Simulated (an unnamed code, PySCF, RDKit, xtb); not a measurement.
# CH2Cl2Si: from the formula to a structure

Only the formula CH2Cl2Si is given. Aim: find the structure of lowest free energy at 298.15 K, then its properties.

The funnel: GFN2-xTB relaxations, single points with a density functional, relaxations at B3LYP/6-31G*, harmonic vibrations, and a last energy at a higher level. All values are calculated.

7 further runs of the same task are left out: 7 set aside as unsound or not needed.

## 1. Possible bonding patterns

A program enumerates the bonding patterns with one Lewis structure each (two rings at most, one unusual centre or charged pair), with their diastereomers. O–O, O–halogen and N–halogen bonds and N–N–N chains are not drawn. That gives 11 candidates.

```csv
label,SMILES,spin
c019,[CH+]=[SiH-](Cl)Cl,singlet
c101,C=[Si](Cl)Cl,singlet
c110,[SiH2]=C(Cl)Cl,singlet
c442,[SiH]C(Cl)Cl,singlet
c501,Cl/C=[SiH]\Cl,singlet
c507,ClC[Si]Cl,triplet
c554,Cl/C=[SiH]/Cl,singlet
c605,ClC[Si]Cl,singlet
c611,[SiH]C(Cl)Cl,triplet
c809,Cl[C][SiH2]Cl,singlet
c895,Cl[C][SiH2]Cl,triplet
```

Candidates are built by distance geometry, with a force field where one applies, in up to four conformers (letters a to d). 10 starts with atoms placed at random are added, to find patterns that the rules miss.

## 2. Search with GFN2-xTB

All 21 starts are relaxed the same way. One of them, c019a (enumerated, embedded by distance geometry and MMFF94), in full:

start.xyz

```xyz
6
c019a
C     -3.038600     1.036615    -1.801588
Cl    -1.164977     0.925698     0.757635
Cl    -1.262400    -1.541446    -1.332827
Si    -2.384636    -0.061306    -0.515251
H     -3.430511     1.671683    -2.551295
H     -3.453831    -0.776286     0.309524
```

Run with:

```bash
$ xtb start.xyz --gfn 2 --opt
```

Standard output (excerpt; [...] marks lines left out):

```text
* xtb version 6.7.1
[...]
          :  # basis functions                  36          :
[...]
          :  # electrons                        24          :
[...]
          :  Hamiltonian                  GFN2-xTB          :
[...]
          :  net charge                          0          :
          :  unpaired electrons                  0          :
[...]
   *** convergence criteria satisfied after 16 iterations ***
[...]
   *** GEOMETRY OPTIMIZATION CONVERGED AFTER 47 ITERATIONS ***
[...]
   *** convergence criteria satisfied after 3 iterations ***
[...]
         ::                     SUMMARY                     ::
         :::::::::::::::::::::::::::::::::::::::::::::::::::::
         :: total energy             -13.968885127012 Eh    ::
         :: gradient norm              0.000130062999 Eh/a0 ::
         :: HOMO-LUMO gap              2.540985283555 eV    ::
         ::.................................................::
         :: SCC energy               -14.042468178528 Eh    ::
         :: -> isotropic ES            0.020629301647 Eh    ::
         :: -> anisotropic ES         -0.001483485200 Eh    ::
         :: -> anisotropic XC         -0.001968073167 Eh    ::
         :: -> dispersion             -0.004501810345 Eh    ::
         :: repulsion energy           0.073583051516 Eh    ::
         :: add. restraining           0.000000000000 Eh    ::
         :: total charge               0.000000000000 e     ::
         :::::::::::::::::::::::::::::::::::::::::::::::::::::
[...]
        12        2.0000           -0.3480600              -9.4712 (HOMO)
        13                         -0.2546805              -6.9302 (LUMO)
[...]
     #   Z          covCN         q      C6AA      α(0)
     1   6          2.701    -0.111    30.792     9.082
     2  17          0.952    -0.199   105.432    15.709
     3  17          0.805    -0.209   105.630    15.722
     4  14          2.675     0.439   177.709    29.276
     5   1          0.926     0.083     1.947     2.182
     6   1          0.923    -0.003     3.106     2.756
[...]
     #   Z sym  total        # sym  WBO       # sym  WBO       # sym  WBO
 ---------------------------------------------------------------------------
     1   6      3.804 --     4      1.753     2      0.968     5      0.950
     2  17      1.077 --     1      0.968
     3  17      1.265 --     4      1.123
     4  14      3.876 --     1      1.753     3      1.123     6      0.877
     5   1      0.993 --     1      0.950
     6   1      1.000 --     4      0.877
 ---------------------------------------------------------------------------
[...]
molecular dipole:
                 x           y           z       tot (Debye)
 q only:       -0.005      -0.582       0.147
   full:        0.031      -1.076       0.116       2.752
molecular quadrupole (traceless):
[...]
          | TOTAL ENERGY              -13.968885127012 Eh   |
          | GRADIENT NORM               0.000130062999 Eh/α |
          | HOMO-LUMO GAP               2.540985283555 eV   |
           -------------------------------------------------
[...]
```

## 3. What the search left

21 of the 21 relaxations converged; 6 ended on a minimum already found. 15 distinct structures remain:

```csv
label,start,SMILES after,spin,energy (kcal/mol),note
c101a,drawn,C=[Si](Cl)Cl,singlet,0.0,
c605a,drawn,ClC[Si]Cl,singlet,21.0,
c759,random,ClC[Si]Cl,singlet,21.4,
c198,random,ClC[Si]Cl,singlet,21.4,
c049,random,ClC[Si]Cl,singlet,21.5,
c019a,drawn and random,Cl/C=[SiH]/Cl,singlet,26.7,bonds changed
c110a,drawn,[SiH2]=C(Cl)Cl,singlet,53.6,
c442a,drawn,[SiH]C(Cl)Cl,singlet,57.5,
c809a,drawn,[Cl][C]1[SiH2][Cl]1 ‡,singlet,63.6,bonds changed
c507a,drawn,ClC[Si]Cl,triplet,74.7,
c112,random,[Cl].[Si][CH2][Cl] ‡,singlet,75.8,loosely bound
c571,random,[ClH].[Si][CH][Cl] ‡,singlet,76.7,fell apart
c895a,drawn,Cl[C][SiH2]Cl,triplet,78.5,
c395,random,[ClH].[SiH][C][Cl] ‡,singlet,95.7,H-bridged
c611a,drawn,[SiH]C(Cl)Cl,triplet,100.8,
```

‡ marks the bonded skeleton alone, with all bonds drawn single: no Lewis structure was assigned that passes a check against the bond lengths.

GFN2-xTB has no spin polarisation, so it can't rank spin states and is rough for open shells.

## 4. Second filter: single points

A choice of the minima (the low ones first, few conformers of a pattern, up to a cap) and the lowest that fell apart get a single point at r2SCAN-D4/def2-SVP on the tight-binding geometry, and one at HF/STO-3G for comparison. The lowest singlets are also tried as triplets at the same geometry (label ending in t). Within 40 kcal/mol but not screened, among others: c198, c049. The first, c101a:

input.yaml

```yaml
crystal:
  periodic: [false, false, false]
  atoms:
    - symbol: C
      position_ang: [-3.300353, 0.619129, -1.370783]
    - symbol: Cl
      position_ang: [-1.543253, 0.124788, 1.432496]
    - symbol: Cl
      position_ang: [-0.537952, -1.264611, -1.322066]
    - symbol: Si
      position_ang: [-1.944760, -0.085833, -0.519086]
    - symbol: H
      position_ang: [-3.446999, 0.473964, -2.425057]
    - symbol: H
      position_ang: [-4.015975, 1.250335, -0.877690]
basis:
  gaussian: {orbitals: def2-SVP}
hamiltonian: {xc: r2scan, dispersion: d4}
scf: {lower_state_search: off}
```

Run with:

```bash
$ dft run input.yaml --threads 1 --pin off --max-ram 2610MiB --events-out events.jsonl --progress --plain --runs-dir runs
```

Standard output (excerpt; [...] marks lines left out):

```text
Warning: RAYON_NUM_THREADS=1 ignored (pool sized by the plan → 1); use --threads N
Functional definition: r2SCAN
  name "r2SCAN"
[...]
860 factors; their error is unknown
[...]
mean field -33979.48049449 eV, -1248.7228760535 hartree, gradient 4.2e-6 eV, S^2 0.000000; 0 other end points of the search recorded, 0 dependent functions left out
reference -33979.48050127 eV, -1248.7228763027 hartree; 28, 28 occupied and 50, 50 virtual orbitals, 860 factors
Total energy: -33979.52092851 eV, -1248.7243619763 hartree
Checks for a lower state left out: stability, starts, cluster_reference, orbital_swaps, neighbouring_geometries, increment
```

It took 2.2 s on 1 thread of Arm Neoverse V2, shared host.

Relative energies in kcal/mol, each column from its lowest structure that stays in one piece:

```csv
label,SMILES,spin,GFN2-xTB,HF/STO-3G,r2SCAN-D4/def2-SVP
c101a,C=[Si](Cl)Cl,singlet,0.0,21.1,0.0
c605a,ClC[Si]Cl,singlet,21.0,0.0,26.3
c759,ClC[Si]Cl,singlet,21.4,1.6,26.3
c019a,Cl/C=[SiH]/Cl,singlet,26.7,51.3,37.0
c605at,ClC[Si]Cl,triplet,–,–,61.8
c101at,C=[Si](Cl)Cl,triplet,–,–,64.7
c571,[ClH].[Si][CH][Cl] ‡,singlet,76.7,108.0,78.5
```

‡ marks the bonded skeleton alone, with all bonds drawn single: no Lewis structure was assigned that passes a check against the bond lengths.

## 5. Refinement at B3LYP/6-31G*

3 candidates are relaxed at B3LYP/6-31G* (chosen among the lowest in one piece). The first, c101a:

input.yaml

```yaml
crystal:
  periodic: [false, false, false]
  atoms:
    - {symbol: C, position_ang: [-3.300353, 0.619129, -1.370783]}
    - {symbol: Cl, position_ang: [-1.543253, 0.124788, 1.432496]}
    - {symbol: Cl, position_ang: [-0.537952, -1.264611, -1.322066]}
    - {symbol: Si, position_ang: [-1.944760, -0.085833, -0.519086]}
    - {symbol: H, position_ang: [-3.446999, 0.473964, -2.425057]}
    - {symbol: H, position_ang: [-4.015975, 1.250335, -0.877690]}
basis:
  gaussian: {orbitals: 6-31G_st_-spherical.json}
relax: {f_tol: 0.003}
hamiltonian: {xc: {name: B3LYP}}
scf: {lower_state_search: off}
```

The basis set 6-31G* is read from a file made from the Basis Set Exchange's data (not shown).

Run with:

```bash
$ dft run input.yaml --threads 1 --pin off --max-ram 2610MiB --events-out events.jsonl --progress --plain --runs-dir runs
```

Standard output (excerpt; [...] marks lines left out):

```text
Warning: RAYON_NUM_THREADS=1 ignored (pool sized by the plan → 1); use --threads N
[...]
Functional definition: B3LYP
  name "B3LYP"
[...]
784 factors; integrals over basis functions are off by at most 4.1e-4 eV
[...]
mean field -33992.95673383 eV, -1249.2181187145 hartree, gradient 2.9e-6 eV, S^2 0.000000; 0 other end points of the search recorded, 0 dependent functions left out
[...]
reference -33992.95694175 eV, -1249.2181263555 hartree; 28, 28 occupied and 44, 44 virtual orbitals, 784 factors
relax step   1: F+E_penalty+E_count = -33992.95673383 eV  Δ(F+E_penalty+E_count) = +0.000e0 eV  max|allowed force component| = 1.985e0 eV/Å  Δτ_max = 0.0000 Å  (15 SCF iters, accepted)
[...]
relax step   7: F+E_penalty+E_count = -33993.06482979 eV  Δ(F+E_penalty+E_count) = -1.032e-5 eV  max|allowed force component| = 6.499e-3 eV/Å  Δτ_max = 0.0013 Å  (13 SCF iters, accepted)
[...]
relax step   8: F+E_penalty+E_count = -33993.06483341 eV  Δ(F+E_penalty+E_count) = -3.612e-6 eV  max|allowed force component| = 3.168e-4 eV/Å  Δτ_max = 0.0005 Å  (13 SCF iters, accepted)
Total energy: -33993.06504264 eV, -1249.2220989900 hartree
Atom 0 at    -3.272011     0.614537    -1.358121 Å, force    -0.000193     0.000210    -0.000183 eV/Å
Atom 1 at    -1.595790     0.168877     1.467534 Å, force     0.000249    -0.000139     0.000086 eV/Å
Atom 2 at    -0.547732    -1.274756    -1.397208 Å, force     0.000217    -0.000079     0.000188 eV/Å
Atom 3 at    -1.965412    -0.078684    -0.530769 Å, force    -0.000125    -0.000003    -0.000027 eV/Å
Atom 4 at    -3.415763     0.446649    -2.420125 Å, force     0.000019    -0.000141    -0.000317 eV/Å
Atom 5 at    -3.992583     1.241150    -0.843498 Å, force    -0.000167     0.000152     0.000252 eV/Å
Dipole moment:    -0.102936     0.054656    -0.065203 e Å
Checks for a lower state left out: stability, starts, cluster_reference, orbital_swaps, neighbouring_geometries, increment
```

Run time: 18 s. Hardware: 1 thread of Arm Neoverse V2, shared host.

Energy change by step (eV): 0.0000, -0.0941, -0.0954, -0.1068, -0.1081, -0.1081, -0.1081, -0.1081.

After the run. Bond lengths: C1–Si4 1.695 Å, Cl2–Si4 2.047 Å, Cl3–Si4 2.047 Å, C1–H5 1.085 Å, C1–H6 1.085 Å. Angles: C1–Si4–Cl2 124.5°, C1–Si4–Cl3 124.5°, Cl2–Si4–Cl3 111.0°, Si4–C1–H5 121.1°, Si4–C1–H6 121.1°, H5–C1–H6 117.8°.

## 6. Ranking at B3LYP/6-31G*

```csv
label,spin,r2SCAN-D4/def2-SVP (kcal/mol),"B3LYP/6-31G*, relaxed (kcal/mol)",time
c101a,singlet,0.0,0.0,18 s
c759,singlet,26.3,17.8,20 s
c605a,singlet,26.3,18.6,13 s
```

c101a: Bond lengths: C1–Si4 1.695 Å, Cl2–Si4 2.047 Å, Cl3–Si4 2.047 Å, C1–H5 1.085 Å, C1–H6 1.085 Å. Angles: C1–Si4–Cl2 124.5°, C1–Si4–Cl3 124.5°, Cl2–Si4–Cl3 111.0°, Si4–C1–H5 121.1°, Si4–C1–H6 121.1°, H5–C1–H6 117.8°.

c759: Bond lengths: C1–Cl2 1.850 Å, C1–Si4 1.941 Å, Cl3–Si4 2.126 Å, C1–H5 1.090 Å, C1–H6 1.091 Å. Angles: Cl2–C1–Si4 89.7°, C1–Si4–Cl3 98.1°, Cl2–C1–H5 107.7°, Cl2–C1–H6 106.8°, Si4–C1–H5 120.1°, Si4–C1–H6 117.1°, H5–C1–H6 111.6°.

c605a: Bond lengths: C1–Cl2 1.820 Å, C1–Si4 1.936 Å, Cl3–Si4 2.124 Å, C1–H5 1.096 Å, C1–H6 1.096 Å. Angles: Cl2–C1–Si4 109.4°, C1–Si4–Cl3 95.8°, Cl2–C1–H5 107.7°, Cl2–C1–H6 107.7°, Si4–C1–H5 112.2°, Si4–C1–H6 112.2°, H5–C1–H6 107.4°.

## 7. Are they minima? Harmonic frequencies

The lowest few in one piece go on as finalists. Harmonic vibrations at B3LYP/6-31G* test each finalist and give the zero-point energy and the thermal terms. The first, c101a:

input.yaml

```yaml
crystal:
  periodic: [false, false, false]
  atoms:
    - {symbol: C, position_ang: [-3.272011, 0.614537, -1.358121]}
    - {symbol: Cl, position_ang: [-1.595790, 0.168877, 1.467534]}
    - {symbol: Cl, position_ang: [-0.547732, -1.274756, -1.397208]}
    - {symbol: Si, position_ang: [-1.965412, -0.078684, -0.530769]}
    - {symbol: H, position_ang: [-3.415763, 0.446649, -2.420125]}
    - {symbol: H, position_ang: [-3.992583, 1.241150, -0.843498]}
basis:
  gaussian:
    orbitals: 6-31G_st_-spherical.json
hamiltonian:
  xc: {name: B3LYP}
scf:
  lower_state_search: "off"
phonons: {}
```

The basis set 6-31G* is read from a file made from the Basis Set Exchange's data (not shown).

Run with:

```bash
$ dft run input.yaml --threads 1 --pin off --max-ram 2610MiB --events-out events.jsonl --progress --plain --runs-dir runs
```

Standard output (excerpt; [...] marks lines left out):

```text
Warning: RAYON_NUM_THREADS=1 ignored (pool sized by the plan → 1); use --threads N
[... 2 set-up lines as earlier in the session ...]
[...]
786 factors; integrals over basis functions are off by at most 4.2e-4 eV
[...]
mean field -33993.06483543 eV, -1249.2220913751 hartree, gradient 5.3e-6 eV, S^2 0.000000; 0 other end points of the search recorded, 0 dependent functions left out
[...]
reference -33993.06504466 eV, -1249.2220990643 hartree; 28, 28 occupied and 44, 44 virtual orbitals, 786 factors
[...]
786 factors; integrals over basis functions are off by at most 4.2e-4 eV
mean field -33993.06470783 eV, -1249.2220866859 hartree, gradient 1.2e-6 eV, S^2 0.000000; 0 other end points of the search recorded, 0 dependent functions left out
[...]
reference -33993.06491709 eV, -1249.2220943761 hartree; 28, 28 occupied and 44, 44 virtual orbitals, 786 factors
[...]
reference -33993.06500951 eV, -1249.2220977724 hartree; 28, 28 occupied and 44, 44 virtual orbitals, 786 factors
Total energy: -33993.06504466 eV, -1249.2220990643 hartree
Atom 0 at    -3.272011     0.614537    -1.358121 Å, force    -0.000179     0.000207    -0.000163 eV/Å
Atom 1 at    -1.595790     0.168877     1.467534 Å, force     0.000249    -0.000137     0.000095 eV/Å
Atom 2 at    -0.547732    -1.274756    -1.397208 Å, force     0.000219    -0.000082     0.000185 eV/Å
Atom 3 at    -1.965412    -0.078684    -0.530769 Å, force    -0.000145     0.000007    -0.000044 eV/Å
Atom 4 at    -3.415763     0.446649    -2.420125 Å, force     0.000016    -0.000140    -0.000319 eV/Å
Atom 5 at    -3.992583     1.241150    -0.843498 Å, force    -0.000160     0.000145     0.000245 eV/Å
Dipole moment:    -0.102935     0.054656    -0.065202 e Å
Vibrations: 138.03 187.12 209.43 474.33 528.98 585.96 654.46 760.05 1026.91 1388.20 3185.08 3283.65 cm⁻¹, zero-point energy 0.770078 eV
Checks for a lower state left out: stability, starts, cluster_reference, orbital_swaps, neighbouring_geometries, increment
```

Run time: 65 s. Hardware: 1 thread of Arm Neoverse V2, shared host.

## 8. Thermal terms of the finalists

At 298.15 K and 1 atm, ideal gas, rigid rotor and harmonic oscillator:

```csv
label,SMILES,spin,point group,lowest mode (cm⁻¹),zero-point (kcal/mol),G − E (kcal/mol)
c101a,C=[Si](Cl)Cl,singlet,C2v,138,17.8,-0.7
c759,ClC[Si]Cl,singlet,C1,79,18.5,-1.0
c605a,ClC[Si]Cl,singlet,Cs,51,18.2,-1.2
```

Chiral structures get −RT ln 2 for their mirror image.

## 9. The final energy

Each finalist gets a single point at CCSD(T)/def2-TZVP.

c101a, CCSD(T)/def2-TZVP:

Edit input.yaml of step 7 so:

```diff
@@ -11,7 +11,5 @@
   gaussian:
-    orbitals: 6-31G_st_-spherical.json
-hamiltonian:
-  xc: {name: B3LYP}
-scf:
-  lower_state_search: "off"
-phonons: {}
+    orbitals: def2-TZVP
+correlation:
+  method: ccsd_t
+  frozen_orbitals: {Si: 5, C: 1, Cl: 5, H: 0}
```

Run with:

```bash
$ dft run input.yaml --threads 1 --pin off --max-ram 2610MiB --events-out events.jsonl --progress --plain --runs-dir runs
```

Standard output (excerpt; [...] marks lines left out):

```text
Warning: RAYON_NUM_THREADS=1 ignored (pool sized by the plan → 1); use --threads N
Functional definition: HF
  name "HF"
[...]
946 factors; integrals over basis functions are off by at most 1.2e-3 eV
[...]
mean field -33934.10900644 eV, -1247.0555046214 hartree, gradient 1.4e-6 eV, S^2 0.000000; 0 other end points of the search recorded, 0 dependent functions left out
16 core orbitals not correlated: weight in the atoms' cores, before any rotation towards them, 1.000 or more for the frozen orbitals, at most 0.000 for the correlated occupied ones
reference -33934.10900644 eV, -1247.0555046214 hartree; 12, 12 occupied and 126, 126 virtual orbitals, 946 factors
second order -17.44970295 eV of doubles, -0.00000000 eV of singles
cycle   1  -18.22287298 eV  change   -7.7e-1 eV  update   9.1e-2
[...]
cycle   9  -18.72533280 eV  change    1.1e-5 eV  update   2.2e-5
perturbative correction -0.88718771 eV, -0.0326035468 hartree
Total energy: -33953.72152694 eV, -1247.7762514561 hartree
```

Wall time 37 s (1 thread of Arm Neoverse V2, shared host); peak memory 0.95 GiB.

## 10. c759 at CCSD(T)/def2-TZVP

input.yaml

```yaml
crystal:
  periodic: [false, false, false]
  atoms:
    - {symbol: C, position_ang: [-0.417046, 0.676210, 0.649132]}
    - {symbol: Cl, position_ang: [0.378814, 2.336251, 0.828684]}
    - {symbol: Cl, position_ang: [2.186633, -0.768821, -0.117428]}
    - {symbol: Si, position_ang: [0.607107, 0.370729, -0.970573]}
    - {symbol: H, position_ang: [-0.197642, 0.104126, 1.550942]}
    - {symbol: H, position_ang: [-1.488126, 0.851515, 0.534693]}
basis:
  gaussian:
    orbitals: def2-TZVP
magnetization:
  spin_polarized: false
correlation:
  method: ccsd_t
  frozen_orbitals: {Si: 5, C: 1, Cl: 5, H: 0}
```

Run with:

```bash
$ dft run input.yaml --threads 1 --pin off --max-ram 2610MiB --events-out events.jsonl --progress --plain --runs-dir runs
```

Standard output (excerpt; [...] marks lines left out):

```text
Warning: RAYON_NUM_THREADS=1 ignored (pool sized by the plan → 1); use --threads N
[... 2 set-up lines as earlier in the session ...]
[...]
944 factors; integrals over basis functions are off by at most 1.4e-3 eV
[...]
mean field -33933.08186938 eV, -1247.0177580308 hartree, gradient 5.0e-6 eV, S^2 0.000000; 0 other end points of the search recorded, 0 dependent functions left out
16 core orbitals not correlated: weight in the atoms' cores, before any rotation towards them, 1.000 or more for the frozen orbitals, at most 0.000 for the correlated occupied ones
reference -33933.08186938 eV, -1247.0177580308 hartree; 12, 12 occupied and 126, 126 virtual orbitals, 944 factors
second order -17.28408768 eV of doubles, -0.00000000 eV of singles
cycle   1  -18.16035640 eV  change   -8.8e-1 eV  update   9.8e-2
[...]
cycle  11  -18.71320402 eV  change   -8.9e-6 eV  update   1.1e-5
perturbative correction -0.87073843 eV, -0.0319990471 hartree
Total energy: -33952.66581183 eV, -1247.7374546412 hartree
```

Run time: 40 s. Hardware: 1 thread of Arm Neoverse V2, shared host; peak memory 0.95 GiB.

For c605a the log finds that unrestricted Hartree-Fock orbitals lie lower, a sign to watch the closed-shell reference there.

## 11. Free energies and the winner

Energies in kcal/mol from c101a; G adds the thermal terms to the CCSD(T)/def2-TZVP energy. The columns left of the relaxed level are at the tight-binding geometries.

```csv
label,SMILES,spin,GFN2-xTB,HF/STO-3G,r2SCAN-D4/def2-SVP,B3LYP/6-31G*,HF/def2-TZVP,MP2/def2-TZVP,CCSD(T)/def2-TZVP,G,share at equilibrium,T1
c101a,C=[Si](Cl)Cl,singlet,0.0,0.0,0.0,0.0,0.0,0.0,0.0,0.0,100.0 %,0.012
c759,ClC[Si]Cl,singlet,21.4,-19.4,26.3,17.8,23.7,27.5,24.3,24.1,< 0.1 %,0.012
c605a,ClC[Si]Cl,singlet,21.0,-21.1,26.3,18.6,23.4,29.8,25.9,25.5,< 0.1 %,0.012
```

Lowest found: c101a, `C=[Si](Cl)Cl`, a singlet of point group C2v. Bond lengths: C1–Si4 1.695 Å, Cl2–Si4 2.047 Å, Cl3–Si4 2.047 Å, C1–H5 1.085 Å, C1–H6 1.085 Å. Angles: C1–Si4–Cl2 124.5°, C1–Si4–Cl3 124.5°, Cl2–Si4–Cl3 111.0°, Si4–C1–H5 121.1°, Si4–C1–H6 121.1°, H5–C1–H6 117.8°.

```xyz
6

C    -3.2720    0.6145   -1.3581
Cl   -1.5958    0.1689    1.4675
Cl   -0.5477   -1.2748   -1.3972
Si   -1.9654   -0.0787   -0.5308
H    -3.4158    0.4466   -2.4201
H    -3.9926    1.2411   -0.8435
```

(Part 1 of 2 ends here.)
